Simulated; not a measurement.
**CH4F2O2Si: single point in a Gaussian basis**

The task is a single point in a Gaussian basis, for CH4F2O2Si.

Program: an electronic-structure code, driven from Python. Level of theory: MP2/cc-pVDZ. These are calculated values, not measurements.

**1. The system**

Bond lengths: O1–Si2 1.680 Å, Si2–O3 1.634 Å, Si2–F4 1.550 Å, Si2–C5 1.843 Å, C5–F6 1.378 Å, O1–H7 0.920 Å, O3–H8 0.932 Å, C5–H9 1.052 Å, C5–H10 1.107 Å. Angles: O1–Si2–O3 105.7°, O1–Si2–F4 104.3°, O1–Si2–C5 116.1°, O3–Si2–F4 104.6°, O3–Si2–C5 114.1°, F4–Si2–C5 111.0°, Si2–O1–H7 116.5°, Si2–O3–H8 118.0°, Si2–C5–F6 110.0°, Si2–C5–H9 114.9°, Si2–C5–H10 112.1°, F6–C5–H9 106.0°, F6–C5–H10 104.3°, H9–C5–H10 108.9°.

No structure file is read: the coordinates are typed or built in the script.

**2. The code**

Contents of run_energy.py:

```python
import dft
import numpy as np
import pandas as pd

GEOMETRY = """
O     1.37130   -0.24090   -1.41580
Si    0.20770   -0.39700   -0.21420
O     1.01130   -0.90350    1.11480
F    -0.63350   -1.62320   -0.65280
C    -0.86780    1.07290    0.06990
F    -1.60320    0.90240    1.22250
H     1.92980   -0.96140   -1.54190
H     0.51010   -1.15670    1.85810
H    -1.56530    1.26590   -0.69350
H    -0.27730    1.99040    0.25580
"""


def main() -> None:
    geometry = dft.Crystal.molecule()
    for line in GEOMETRY.strip().splitlines():
        symbol, *xyz = line.split()
        geometry = geometry.atom(symbol, [float(v) for v in xyz])

    job = geometry.calculation().basis(gaussian="cc-pVDZ").correlation("mp2").forces()
    trace = []
    result = job.session().plan().execute(on_event=trace.append)
    data = result.report
    for event in trace:
        if event["event"] == "mean_field_evaluation" and event["data"]["evaluation"] <= 25:
            print("pass {evaluation:3d}  E = {energy_ev:.6f} eV  gradient {gradient_ev:.1e}".format(**event["data"]))

    for key in ("converged", "free_energy_ev", "reference_energy_ev", "n_frozen", "n_occupied", "n_virtual"):
        print(f"{key:22s} {data[key]}")

    print("correlation energy", round(data["free_energy_ev"] - data["reference_energy_ev"], 5), "eV")
    cluster = data["correlation"].get("coupled_cluster")
    if cluster:
        print("cycles", cluster["cycles"], " T1 diagnostic", round(cluster["t1_diagnostic"], 4), " largest double", round(cluster["largest_double"], 4))

    state = data["mean_field"]["state"]
    print(f"mean field: {state['energy']['hartree']:.7f} Ha, <S^2> = {abs(state['spin_squared']):.4f}, stability: {state.get('stability', {}).get('kind')}")

    symbols = [site.symbol for site in geometry.cartesian_sites]
    print("forces (eV/A)")
    for symbol, f in zip(symbols, data["forces_ev_ang"]):
        print(f"  {symbol:2s} {f[0]:9.4f} {f[1]:9.4f} {f[2]:9.4f}")

    charges = data["charge_distribution"]
    table = pd.DataFrame({"atom": symbols, "mulliken": charges["mulliken_charges_e"], "lowdin": charges["lowdin_charges_e"]})
    print(table.round(3).to_string())
    print("dipole (e A):", np.round(charges["dipole_moment_e_ang"], 4) + 0.0)


if __name__ == "__main__":
    main()
```

**3. Launch**

Launch:

```sh
$ python run_energy.py
```

Output:

```text
pass   1  E = -18441.633472 eV  gradient 5.0e+01
pass   2  E = -18441.770955 eV  gradient 5.0e+01
pass   3  E = -18444.940465 eV  gradient 2.8e+01
pass   4  E = -18446.200945 eV  gradient 3.0e+00
pass   5  E = -18446.228451 eV  gradient 5.4e-01
pass   6  E = -18446.228577 eV  gradient 5.4e-01
pass   7  E = -18446.237775 eV  gradient 5.7e-01
pass   8  E = -18446.238599 eV  gradient 2.1e-01
pass   9  E = -18446.238702 eV  gradient 9.5e-05
pass  10  E = -18446.238703 eV  gradient 3.1e-03
pass  11  E = -18446.238703 eV  gradient 1.1e-06
pass  12  E = -18446.238703 eV  gradient 3.5e-05
pass  13  E = -18446.238703 eV  gradient 1.6e-06
pass  14  E = -18446.238703 eV  gradient 1.6e-06
pass  15  E = -18446.048346 eV  gradient 8.1e-01
pass  16  E = -18446.238703 eV  gradient 1.6e-06
converged              True
free_energy_ev         -18472.540646500936
reference_energy_ev    -18446.2387028306
n_frozen               10
n_occupied             [19, 19]
n_virtual              [79, 79]
correlation energy -26.30194 eV
mean field: -677.8867690 Ha, <S^2> = 0.0000, stability: minimum
forces (eV/A)
  O    -2.1035    3.1354    0.5619
  Si    3.0291    1.3747   -0.3453
  O     1.7309    0.5342   -0.2080
  F    -2.9359   -3.1129   -1.1815
  C     1.2584    1.2403    0.8391
  F    -0.5938   -0.7476    1.1842
  H     1.5599   -2.2244   -0.2047
  H    -1.0838   -0.4993    1.5757
  H    -1.0397    0.3698   -1.7468
  H     0.1784   -0.0703   -0.4747
  atom  mulliken  lowdin
0    O    -0.395   0.149
1   Si     0.901  -0.283
2    O    -0.374   0.179
3    F    -0.329   0.093
4    C     0.024  -0.115
5    F    -0.271   0.103
6    H     0.170  -0.074
7    H     0.166  -0.060
8    H     0.049  -0.009
9    H     0.059   0.016
dipole (e A): [0.0417 0.0823 0.0393]
```

Run time: 7.5 s. Hardware: 1 thread of Intel Xeon Platinum 8488C (Sapphire Rapids), shared host; peak memory 0.36 GiB.

Lines on the test bed's own set-up are left out of the output.

**4. The run's own record**

The report of the run holds:

| item | value |
| --- | --- |
| SCF cycles in all | 16 |
| orbitals (without the frozen core) | 98 |
| total energy (eV) | -18472.54065 |

**5. The command-line twin**

Run from a file, the same calculation prints its log.

Contents of input.yaml:

```yaml
crystal:
  periodic: [false, false, false]
  atoms:
    - { symbol: O, position_ang: [1.3713, -0.2409, -1.4158] }
    - { symbol: Si, position_ang: [0.2077, -0.397, -0.2142] }
    - { symbol: O, position_ang: [1.0113, -0.9035, 1.1148] }
    - { symbol: F, position_ang: [-0.6335, -1.6232, -0.6528] }
    - { symbol: C, position_ang: [-0.8678, 1.0729, 0.0699] }
    - { symbol: F, position_ang: [-1.6032, 0.9024, 1.2225] }
    - { symbol: H, position_ang: [1.9298, -0.9614, -1.5419] }
    - { symbol: H, position_ang: [0.5101, -1.1567, 1.8581] }
    - { symbol: H, position_ang: [-1.5653, 1.2659, -0.6935] }
    - { symbol: H, position_ang: [-0.2773, 1.9904, 0.2558] }
basis:
  gaussian: { orbitals: cc-pVDZ }
correlation:
  method: mp2
output:
  forces: true
```

Launch:

```sh
$ dft run input.yaml --threads 1 --pin off --max-ram 4096MiB --backend cpu --events-out ev --progress --plain --runs-dir out
```

Output:

```text
Warning: RAYON_NUM_THREADS=1 ignored (pool sized by the plan → 1); use --threads N
Engine: dft, x86_64-unknown-linux-gnu
Functional definition: HF
  exchange = exact_x
  correlation = 0
998 factors; integrals over basis functions are off by at most 1.2e-3 eV
mean field evaluation 1: about -18441.6335 eV, gradient 5.0e1 eV
mean field evaluation 2: about -18441.7710 eV, gradient 5.0e1 eV
mean field evaluation 4: about -18446.2009 eV, gradient 3.0e0 eV
mean field evaluation 8: about -18446.2386 eV, gradient 2.1e-1 eV
mean field -18446.23870283 eV, -677.8867690194 hartree, gradient 1.6e-6 eV, S^2 0.000000; 0 other end points of the search recorded, 0 dependent functions left out
10 core orbitals not correlated: weight in the atoms' cores, before any rotation towards them, 1.000 or more for the frozen orbitals, at most 0.000 for the correlated occupied ones
reference -18446.23870283 eV, -677.8867690194 hartree; 19, 19 occupied and 79, 79 virtual orbitals, 998 factors
second order -26.30194367 eV of doubles, -0.00000000 eV of singles
the calculation of the forces begins
mean field evaluation 16: about -18446.2387 eV, gradient 1.6e-6 eV
Total energy: -18472.54064650 eV, -678.8533476211 hartree
Atom 0 at     1.371300    -0.240900    -1.415800 Å, force    -2.103451     3.135449     0.561887 eV/Å
Atom 1 at     0.207700    -0.397000    -0.214200 Å, force     3.029075     1.374736    -0.345319 eV/Å
Atom 2 at     1.011300    -0.903500     1.114800 Å, force     1.730883     0.534205    -0.207981 eV/Å
Atom 3 at    -0.633500    -1.623200    -0.652800 Å, force    -2.935921    -3.112897    -1.181459 eV/Å
Atom 4 at    -0.867800     1.072900     0.069900 Å, force     1.258390     1.240318     0.839086 eV/Å
Atom 5 at    -1.603200     0.902400     1.222500 Å, force    -0.593829    -0.747612     1.184242 eV/Å
Atom 6 at     1.929800    -0.961400    -1.541900 Å, force     1.559942    -2.224360    -0.204651 eV/Å
Atom 7 at     0.510100    -1.156700     1.858100 Å, force    -1.083815    -0.499347     1.575729 eV/Å
Atom 8 at    -1.565300     1.265900    -0.693500 Å, force    -1.039697     0.369758    -1.746821 eV/Å
Atom 9 at    -0.277300     1.990400     0.255800 Å, force     0.178423    -0.070250    -0.474712 eV/Å
Dipole moment:     0.041698     0.082262     0.039313 e Å
```

Wall time 8.4 s (1 thread of Intel Xeon Platinum 8488C (Sapphire Rapids), shared host); peak memory 0.25 GiB.

Script and command line differ by 0.000 meV in the energy.

**6. Outcome**

| quantity | value |
| --- | --- |
| total energy | -18472.5406 eV |
| largest force | 4.439 eV/Å |
| dipole moment | 0.48 D |

In words: Forces reach 4.44 eV/Å, so the atoms aren't at rest. Notes:
- The geometry is a force-field or estimated start, not a minimum of this method, and the basis set is short of its limit.
- The Löwdin charges here are taken after orthogonalising the functions within each atom; they differ from plain Löwdin charges, and their signs can be unphysical.
- Inner cores stay frozen, so this is valence correlation.
- Early passes use coarser integrals and grids, so their energies can't be compared with the last.
